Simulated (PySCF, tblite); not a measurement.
# C2HF3O2: changes of charge, part 4 of 4

tblite 0.8.0 and PySCF 2.14.0. Atoms count from 0. Earlier steps stand in the parts before.

## 22. Single point (C₂HF₃O₂): BLYP/ma-def2-TZVP

Geometry: PBE0-D3(BJ)/def2-SVP, that of another charge or spin state.

What the job is given:

```
{"job": {"kind": "sp", "xc": "BLYP", "basis": "ma-def2-TZVP", "grid": 2}, "charge": 0, "multiplicity": 1}
O      0.634854     1.165863    -1.122844
C      0.508242     0.164809    -0.478266
O      1.163080    -0.912892    -0.356656
C     -0.869953     0.160276     0.546253
F     -1.558762     1.219318     0.328044
F     -1.479615    -0.930867     0.215817
F     -0.350563     0.116981     1.729841
H      1.971314    -0.965036    -0.912559
```

Standard output:

```text
coarse grid: 8224 points
cycle   1  E = -526.6282191113  dE =  1.563e+00  |g| = 1.402e+00  |ddm| = 2.374e+00
cycle   2  E = -524.7445442795  dE =  1.884e+00  |g| = 3.456e+00  |ddm| = 3.879e+00
cycle   3  E = -526.8459948584  dE = -2.101e+00  |g| = 7.275e-01  |ddm| = 3.505e+00
cycle   4  E = -526.9279019342  dE = -8.191e-02  |g| = 3.094e-01  |ddm| = 5.914e-01
cycle   5  E = -526.9426464951  dE = -1.474e-02  |g| = 8.915e-02  |ddm| = 2.299e-01
cycle   6  E = -526.9442317997  dE = -1.585e-03  |g| = 1.948e-02  |ddm| = 8.811e-02
cycle   7  E = -526.9442897424  dE = -5.794e-05  |g| = 7.805e-03  |ddm| = 1.442e-02
cycle   8  E = -526.9442998712  dE = -1.013e-05  |g| = 1.641e-03  |ddm| = 6.200e-03
cycle   9  E = -526.9443002155  dE = -3.443e-07  |g| = 6.181e-04  |ddm| = 1.179e-03
final grid: 85016 points
cycle  10  E = -526.9468422499  dE = -8.991e-05  |g| = 6.018e-03  |ddm| = 5.704e-02
cycle  11  E = -526.9468158205  dE =  2.643e-05  |g| = 1.358e-02  |ddm| = 9.143e-03
cycle  12  E = -526.9468459074  dE = -3.009e-05  |g| = 2.948e-03  |ddm| = 8.171e-03
cycle  13  E = -526.9468474094  dE = -1.502e-06  |g| = 8.529e-04  |ddm| = 2.200e-03
cycle  14  E = -526.9468475197  dE = -1.102e-07  |g| = 1.868e-04  |ddm| = 4.463e-04
cycle  15  E = -526.9468475255  dE = -5.812e-09  |g| = 5.043e-05  |ddm| = 1.386e-04
converged SCF energy = -526.9468475255
```

Wall time 21 s (1 thread of Arm Neoverse V2, shared host); peak memory 0.78 GiB.

## 23. Single point (C₂HF₃O₂+ (doublet), [O+]=C(O)C(F)(F)F): BLYP/ma-def2-TZVP

Geometry: PBE0-D3(BJ)/def2-SVP.

The job, as its differences from that of step 22:

```diff
@@ -1,2 +1,2 @@
-{"job": {"kind": "sp", "xc": "BLYP", "basis": "ma-def2-TZVP", "grid": 2}, "charge": 0, "multiplicity": 1}
+{"job": {"kind": "sp", "xc": "BLYP", "basis": "ma-def2-TZVP", "grid": 2}, "charge": 1, "multiplicity": 2}
 O      0.634854     1.165863    -1.122844
```

Standard output:

```text
final grid: 85016 points
cycle   1  E = -526.0962047077  dE =  4.066e-01  |g| = 1.085e+00  |ddm| = 8.933e-01
cycle   2  E = -519.8400395189  dE =  6.256e+00  |g| = 2.855e+00  |ddm| = 4.518e+00
cycle   3  E = -526.4965027425  dE = -6.656e+00  |g| = 4.013e-01  |ddm| = 4.447e+00
cycle   4  E = -526.4819763312  dE =  1.453e-02  |g| = 5.251e-01  |ddm| = 5.222e-01
cycle   5  E = -526.5689522353  dE = -8.698e-02  |g| = 1.111e-01  |ddm| = 2.895e-01
cycle   6  E = -526.5722408375  dE = -3.289e-03  |g| = 5.261e-02  |ddm| = 6.157e-02
cycle   7  E = -526.5731500407  dE = -9.092e-04  |g| = 2.742e-02  |ddm| = 3.370e-02
cycle   8  E = -526.5733551980  dE = -2.052e-04  |g| = 1.249e-02  |ddm| = 1.616e-02
cycle   9  E = -526.5734055041  dE = -5.031e-05  |g| = 3.592e-03  |ddm| = 6.678e-03
cycle  10  E = -526.5734075007  dE = -1.997e-06  |g| = 3.080e-03  |ddm| = 2.890e-03
cycle  11  E = -526.5734106490  dE = -3.148e-06  |g| = 4.617e-04  |ddm| = 1.780e-03
cycle  12  E = -526.5734106865  dE = -3.757e-08  |g| = 3.430e-04  |ddm| = 4.301e-04
cycle  13  E = -526.5734107228  dE = -3.622e-08  |g| = 1.397e-04  |ddm| = 1.796e-04
cycle  14  E = -526.5734107292  dE = -6.397e-09  |g| = 5.662e-05  |ddm| = 8.643e-05
converged SCF energy = -526.5734107292
```

Wall time 33 s (1 thread of Arm Neoverse V2, shared host); peak memory 0.76 GiB.

## 24. Changes of charge: BLYP/ma-def2-TZVP

This step combines the energies above: geometries from PBE0-D3(BJ)/def2-SVP, zero-point and thermal terms from PBE0-D3(BJ)/def2-SVP.

What the job is given:

```
{"job": {"kind": "rx", "dirs": [1], "geom": {"xc": "PBE0", "basis": "def2-SVP", "d3": "d3bj", "grid": 1}, "hess": 1, "level": {"xc": "BLYP", "basis": "ma-def2-TZVP"}}, "charge": 0, "multiplicity": 1}
O      0.643403     1.123518    -1.175671
C      0.431193     0.196536    -0.454425
O      1.173863    -0.895630    -0.340719
C     -0.772722     0.119834     0.501843
F     -1.553067     1.170176     0.335891
F     -1.478102    -0.982957     0.271796
F     -0.348800     0.092898     1.762462
H      1.922672    -0.806125    -0.951399
```

Output (the driver's rows laid out field by field):

```text
ionisation and electron attachment, BLYP/ma-def2-TZVP // PBE0-D3(BJ)/def2-SVP

row 1
  change                  oxidation
  charge                  1
  multiplicity            2
  vertical_ev             11.3067
  vertical_s2             0.753
  formula                 C2HF3O2
  smiles                  [O+]=C(O)C(F)(F)F
  kept                    yes
  pieces                  1
  point_group             C1
  adiabatic_electronic_ev 10.9793
  adiabatic_ev            10.9098
  free_energy_ev          10.8754
  s2                      0.752
  bonds_moved             1 3 1.539 1.717; 1 2 1.326 1.267; 3 6 1.33 1.293; 3 4 1.319 1.282
  spin_on                 0 O 0.567; 3 C 0.12; 5 F 0.096; 6 F 0.093
  charge_moved            0 O 0.329; 2 O 0.132; 5 F 0.122; 6 F 0.121
  vertical_back_ev        10.1617
  relaxation_parent_ev    0.8175
  relaxation_ion_ev       0.3274
  reorganisation_ev       1.1449
```

Wall time 1.8 min (1 thread of Arm Neoverse V2, shared host); peak memory 0.76 GiB.

Energy taken up on oxidation, or given off on reduction (eV; adiabatic with zero-point energy):

| change | product | vertical | adiabatic | free energy | reorganisation | ⟨S²⟩ |
| --- | --- | --- | --- | --- | --- | --- |
| oxidation (multiplicity 2) | [O+]=C(O)C(F)(F)F | 11.31 | 10.91 | 10.88 | 1.14 | 0.75 |

On oxidation to multiplicity 2 charge changes most on O0 (+0.33 e), O2 (+0.13 e), F5 (+0.12 e); the spin sits on O0 (0.57), C3 (0.12), F5 (0.10); the bond C1–C3 goes from 1.539 to 1.717 Å.

## 25. Single point (C₂HF₃O₂): r2SCAN-D3(BJ)/def2-TZVPD

Geometry: PBE0-D3(BJ)/def2-SVP.

What the job is given:

```
{"job": {"kind": "sp", "xc": "r2SCAN", "basis": "def2-TZVPD", "d3": "d3bj", "grid": 3}, "charge": 0, "multiplicity": 1}
O      0.643403     1.123518    -1.175671
C      0.431193     0.196536    -0.454425
O      1.173863    -0.895630    -0.340719
C     -0.772722     0.119834     0.501843
F     -1.553067     1.170176     0.335891
F     -1.478102    -0.982957     0.271796
F     -0.348800     0.092898     1.762462
H      1.922672    -0.806125    -0.951399
```

Standard output:

```text
coarse grid: 39096 points
cycle   1  E = -526.5389019200  dE =  1.422e+00  |g| = 1.289e+00  |ddm| = 2.551e+00
cycle   2  E = -525.4557946235  dE =  1.083e+00  |g| = 2.775e+00  |ddm| = 2.543e+00
cycle   3  E = -526.7547972933  dE = -1.299e+00  |g| = 5.412e-01  |ddm| = 1.903e+00
cycle   4  E = -526.8042078375  dE = -4.941e-02  |g| = 1.917e-01  |ddm| = 4.009e-01
cycle   5  E = -526.8103479388  dE = -6.140e-03  |g| = 4.521e-02  |ddm| = 1.474e-01
cycle   6  E = -526.8107545988  dE = -4.067e-04  |g| = 1.061e-02  |ddm| = 5.000e-02
cycle   7  E = -526.8107721908  dE = -1.759e-05  |g| = 4.423e-03  |ddm| = 8.103e-03
cycle   8  E = -526.8107754682  dE = -3.277e-06  |g| = 7.333e-04  |ddm| = 2.931e-03
final grid: 109000 points
cycle   9  E = -526.8102230805  dE = -1.717e-06  |g| = 2.550e-03  |ddm| = 1.363e-02
cycle  10  E = -526.8102206170  dE =  2.463e-06  |g| = 4.545e-03  |ddm| = 3.105e-03
cycle  11  E = -526.8102238645  dE = -3.248e-06  |g| = 8.479e-04  |ddm| = 2.517e-03
cycle  12  E = -526.8102239888  dE = -1.243e-07  |g| = 2.970e-04  |ddm| = 6.332e-04
cycle  13  E = -526.8102240039  dE = -1.512e-08  |g| = 6.359e-05  |ddm| = 2.300e-04
cycle  14  E = -526.8102240047  dE = -7.806e-10  |g| = 6.096e-06  |ddm| = 6.186e-05
converged SCF energy = -526.8102240047
```

Wall time 48 s (1 thread of Arm Neoverse V2, shared host); peak memory 0.76 GiB.

## 26. Single point (C₂HF₃O₂+ (doublet)): r2SCAN-D3(BJ)/def2-TZVPD

Geometry: PBE0-D3(BJ)/def2-SVP, that of another charge or spin state.

The job, as its differences from that of step 25:

```diff
@@ -1,2 +1,2 @@
-{"job": {"kind": "sp", "xc": "r2SCAN", "basis": "def2-TZVPD", "d3": "d3bj", "grid": 3}, "charge": 0, "multiplicity": 1}
+{"job": {"kind": "sp", "xc": "r2SCAN", "basis": "def2-TZVPD", "d3": "d3bj", "grid": 3}, "charge": 1, "multiplicity": 2}
 O      0.643403     1.123518    -1.175671
```

Standard output:

```text
final grid: 109000 points
cycle   1  E = -525.6568706259  dE =  6.424e-01  |g| = 1.255e+00  |ddm| = 1.222e+00
cycle   2  E = -515.2551802044  dE =  1.040e+01  |g| = 3.558e+00  |ddm| = 5.302e+00
cycle   3  E = -526.2216684048  dE = -1.097e+01  |g| = 6.748e-01  |ddm| = 5.374e+00
cycle   4  E = -526.3150103907  dE = -9.334e-02  |g| = 4.426e-01  |ddm| = 8.252e-01
cycle   5  E = -526.3818168886  dE = -6.681e-02  |g| = 1.297e-01  |ddm| = 2.682e-01
cycle   6  E = -526.3837482847  dE = -1.931e-03  |g| = 1.068e-01  |ddm| = 1.138e-01
cycle   7  E = -526.3884348002  dE = -4.687e-03  |g| = 2.703e-02  |ddm| = 8.196e-02
cycle   8  E = -526.3885536629  dE = -1.189e-04  |g| = 1.973e-02  |ddm| = 4.261e-02
cycle   9  E = -526.3886917834  dE = -1.381e-04  |g| = 9.407e-03  |ddm| = 1.380e-02
cycle  10  E = -526.3887255718  dE = -3.379e-05  |g| = 2.393e-03  |ddm| = 7.398e-03
cycle  11  E = -526.3887279132  dE = -2.341e-06  |g| = 6.617e-04  |ddm| = 3.402e-03
cycle  12  E = -526.3887279996  dE = -8.637e-08  |g| = 5.703e-04  |ddm| = 8.582e-04
cycle  13  E = -526.3887281063  dE = -1.067e-07  |g| = 1.005e-04  |ddm| = 4.970e-04
cycle  14  E = -526.3887281114  dE = -5.083e-09  |g| = 7.552e-05  |ddm| = 1.475e-04
converged SCF energy = -526.3887281114
```

It took 98 s on 1 thread of Arm Neoverse V2, shared host; peak memory 0.78 GiB.

## 27. Single point (C₂HF₃O₂): r2SCAN-D3(BJ)/def2-TZVPD

Geometry: PBE0-D3(BJ)/def2-SVP, that of another charge or spin state.

What the job is given:

```
{"job": {"kind": "sp", "xc": "r2SCAN", "basis": "def2-TZVPD", "d3": "d3bj", "grid": 3}, "charge": 0, "multiplicity": 1}
O      0.634854     1.165863    -1.122844
C      0.508242     0.164809    -0.478266
O      1.163080    -0.912892    -0.356656
C     -0.869953     0.160276     0.546253
F     -1.558762     1.219318     0.328044
F     -1.479615    -0.930867     0.215817
F     -0.350563     0.116981     1.729841
H      1.971314    -0.965036    -0.912559
```

Standard output:

```text
coarse grid: 39096 points
cycle   1  E = -526.5240648456  dE =  1.527e+00  |g| = 1.254e+00  |ddm| = 2.448e+00
cycle   2  E = -525.4441774681  dE =  1.080e+00  |g| = 2.716e+00  |ddm| = 2.172e+00
cycle   3  E = -526.7223051624  dE = -1.278e+00  |g| = 5.585e-01  |ddm| = 1.748e+00
cycle   4  E = -526.7751343555  dE = -5.283e-02  |g| = 1.823e-01  |ddm| = 3.878e-01
cycle   5  E = -526.7804339326  dE = -5.300e-03  |g| = 5.005e-02  |ddm| = 1.316e-01
cycle   6  E = -526.7809268104  dE = -4.929e-04  |g| = 1.058e-02  |ddm| = 4.349e-02
cycle   7  E = -526.7809434246  dE = -1.661e-05  |g| = 4.413e-03  |ddm| = 7.044e-03
cycle   8  E = -526.7809465960  dE = -3.171e-06  |g| = 6.793e-04  |ddm| = 2.696e-03
final grid: 109000 points
cycle   9  E = -526.7803206082  dE = -1.540e-06  |g| = 2.669e-03  |ddm| = 1.204e-02
cycle  10  E = -526.7803177953  dE =  2.813e-06  |g| = 4.798e-03  |ddm| = 3.400e-03
cycle  11  E = -526.7803214548  dE = -3.660e-06  |g| = 9.848e-04  |ddm| = 2.623e-03
cycle  12  E = -526.7803216298  dE = -1.750e-07  |g| = 2.397e-04  |ddm| = 6.026e-04
cycle  13  E = -526.7803216393  dE = -9.416e-09  |g| = 5.749e-05  |ddm| = 1.595e-04
converged SCF energy = -526.7803216393
```

It took 44 s on 1 thread of Arm Neoverse V2, shared host; peak memory 0.76 GiB.

## 28. Single point (C2HF3O2+ (doublet), [O+]=C(O)C(F)(F)F): r2SCAN-D3(BJ)/def2-TZVPD

Geometry: PBE0-D3(BJ)/def2-SVP.

The job, as its differences from that of step 27:

```diff
@@ -1,2 +1,2 @@
-{"job": {"kind": "sp", "xc": "r2SCAN", "basis": "def2-TZVPD", "d3": "d3bj", "grid": 3}, "charge": 0, "multiplicity": 1}
+{"job": {"kind": "sp", "xc": "r2SCAN", "basis": "def2-TZVPD", "d3": "d3bj", "grid": 3}, "charge": 1, "multiplicity": 2}
 O      0.634854     1.165863    -1.122844
```

Standard output:

```text
final grid: 109000 points
cycle   1  E = -526.0631993659  dE =  2.718e-01  |g| = 9.068e-01  |ddm| = 7.802e-01
cycle   2  E = -523.7860260598  dE =  2.277e+00  |g| = 2.230e+00  |ddm| = 1.827e+00
cycle   3  E = -526.3683619483  dE = -2.582e+00  |g| = 2.800e-01  |ddm| = 1.550e+00
cycle   4  E = -526.3763706944  dE = -8.009e-03  |g| = 2.707e-01  |ddm| = 3.275e-01
cycle   5  E = -526.4001865686  dE = -2.382e-02  |g| = 7.221e-02  |ddm| = 1.350e-01
cycle   6  E = -526.4014116802  dE = -1.225e-03  |g| = 4.006e-02  |ddm| = 3.286e-02
cycle   7  E = -526.4019882666  dE = -5.766e-04  |g| = 1.723e-02  |ddm| = 2.388e-02
cycle   8  E = -526.4020963642  dE = -1.081e-04  |g| = 5.539e-03  |ddm| = 1.300e-02
cycle   9  E = -526.4021067406  dE = -1.038e-05  |g| = 1.809e-03  |ddm| = 3.810e-03
cycle  10  E = -526.4021082165  dE = -1.476e-06  |g| = 5.424e-04  |ddm| = 1.523e-03
cycle  11  E = -526.4021083861  dE = -1.696e-07  |g| = 3.562e-04  |ddm| = 6.666e-04
cycle  12  E = -526.4021084371  dE = -5.106e-08  |g| = 2.571e-04  |ddm| = 3.820e-04
cycle  13  E = -526.4021084635  dE = -2.638e-08  |g| = 8.696e-05  |ddm| = 2.247e-04
cycle  14  E = -526.4021084660  dE = -2.463e-09  |g| = 5.116e-05  |ddm| = 7.522e-05
converged SCF energy = -526.4021084660
```

Run time: 100 s. Hardware: 1 thread of Arm Neoverse V2, shared host; peak memory 0.78 GiB.

## 29. Changes of charge: r2SCAN-D3(BJ)/def2-TZVPD

This step combines the energies above: geometries from PBE0-D3(BJ)/def2-SVP, zero-point and thermal terms from PBE0-D3(BJ)/def2-SVP.

What the job is given:

```
{"job": {"kind": "rx", "dirs": [1], "geom": {"xc": "PBE0", "basis": "def2-SVP", "d3": "d3bj", "grid": 1}, "hess": 1, "level": {"xc": "r2SCAN", "basis": "def2-TZVPD", "d3": "d3bj", "grid": 3}}, "charge": 0, "multiplicity": 1}
O      0.643403     1.123518    -1.175671
C      0.431193     0.196536    -0.454425
O      1.173863    -0.895630    -0.340719
C     -0.772722     0.119834     0.501843
F     -1.553067     1.170176     0.335891
F     -1.478102    -0.982957     0.271796
F     -0.348800     0.092898     1.762462
H      1.922672    -0.806125    -0.951399
```

Output (the driver's rows laid out field by field):

```text
ionisation and electron attachment, r2SCAN-D3(BJ)/def2-TZVPD // PBE0-D3(BJ)/def2-SVP

row 1
  change                  oxidation
  charge                  1
  multiplicity            2
  vertical_ev             11.4695
  vertical_s2             0.756
  formula                 C2HF3O2
  smiles                  [O+]=C(O)C(F)(F)F
  kept                    yes
  pieces                  1
  point_group             C1
  adiabatic_electronic_ev 11.1054
  adiabatic_ev            11.0359
  free_energy_ev          11.0015
  s2                      0.756
  bonds_moved             1 3 1.539 1.717; 1 2 1.326 1.267; 3 6 1.33 1.293; 3 4 1.319 1.282
  spin_on                 0 O 0.622; 3 C 0.125; 5 F 0.087; 6 F 0.084
  charge_moved            0 O 0.351; 2 O 0.132; 5 F 0.113; 6 F 0.112
  vertical_back_ev        10.2917
  relaxation_parent_ev    0.8137
  relaxation_ion_ev       0.3641
  reorganisation_ev       1.1778
```

It took 4.8 min on 1 thread of Arm Neoverse V2, shared host; peak memory 0.78 GiB.

Energy taken up on oxidation, or given off on reduction (eV; adiabatic with zero-point energy):

```
                    change            product  vertical  adiabatic  free energy  reorganisation  ⟨S²⟩
oxidation (multiplicity 2)  [O+]=C(O)C(F)(F)F     11.47      11.04        11.00            1.18  0.76
```

On oxidation to multiplicity 2 charge changes most on O0 (+0.35 e), O2 (+0.13 e), F5 (+0.11 e); the spin sits on O0 (0.62), C3 (0.12), F5 (0.09); the bond C1–C3 goes from 1.539 to 1.717 Å.

## 30. Results

What follows sums up all 4 parts.

```
                                     quantity                                  value
    strongest single infrared mode (GFN2-xTB)                  1848 cm⁻¹, 498 km/mol
                 zero-point energy (GFN2-xTB)                          22.6 kcal/mol
         rotational constants (main isotopes)                   3.90, 2.52, 2.09 GHz
        surface potential, least and greatest                     -1.11 V and 3.20 V
ionisation energy (wB97X-D3(BJ)/ma-def2-TZVP)  vertical 11.95 eV, adiabatic 11.50 eV
   ionisation energy (BLYP-D3(BJ)/def2-TZVPD)  vertical 11.30 eV, adiabatic 10.91 eV
        ionisation energy (BLYP/ma-def2-TZVP)  vertical 11.31 eV, adiabatic 10.91 eV
 ionisation energy (r2SCAN-D3(BJ)/def2-TZVPD)  vertical 11.47 eV, adiabatic 11.04 eV
```

No mode is imaginary among the 18: a minimum at this level. The strongest single mode, at 1848 cm⁻¹, moves mainly C1 and O0. Unscaled tight-binding wavenumbers are off by several per cent, some by more. Its intensities can rank the bands wrongly. Over 12 steps the energy fell by 0.038 eV; of the close pairs, C1–C3 changed most, 1.560 to 1.539 Å (PBE0/def2-SVP). At wB97X-D3(BJ)/ma-def2-TZVP, relaxation with the zero-point term after oxidation moves the energy taken up from 11.95 eV (vertical) to 11.50 eV (adiabatic, with zero-point energy).
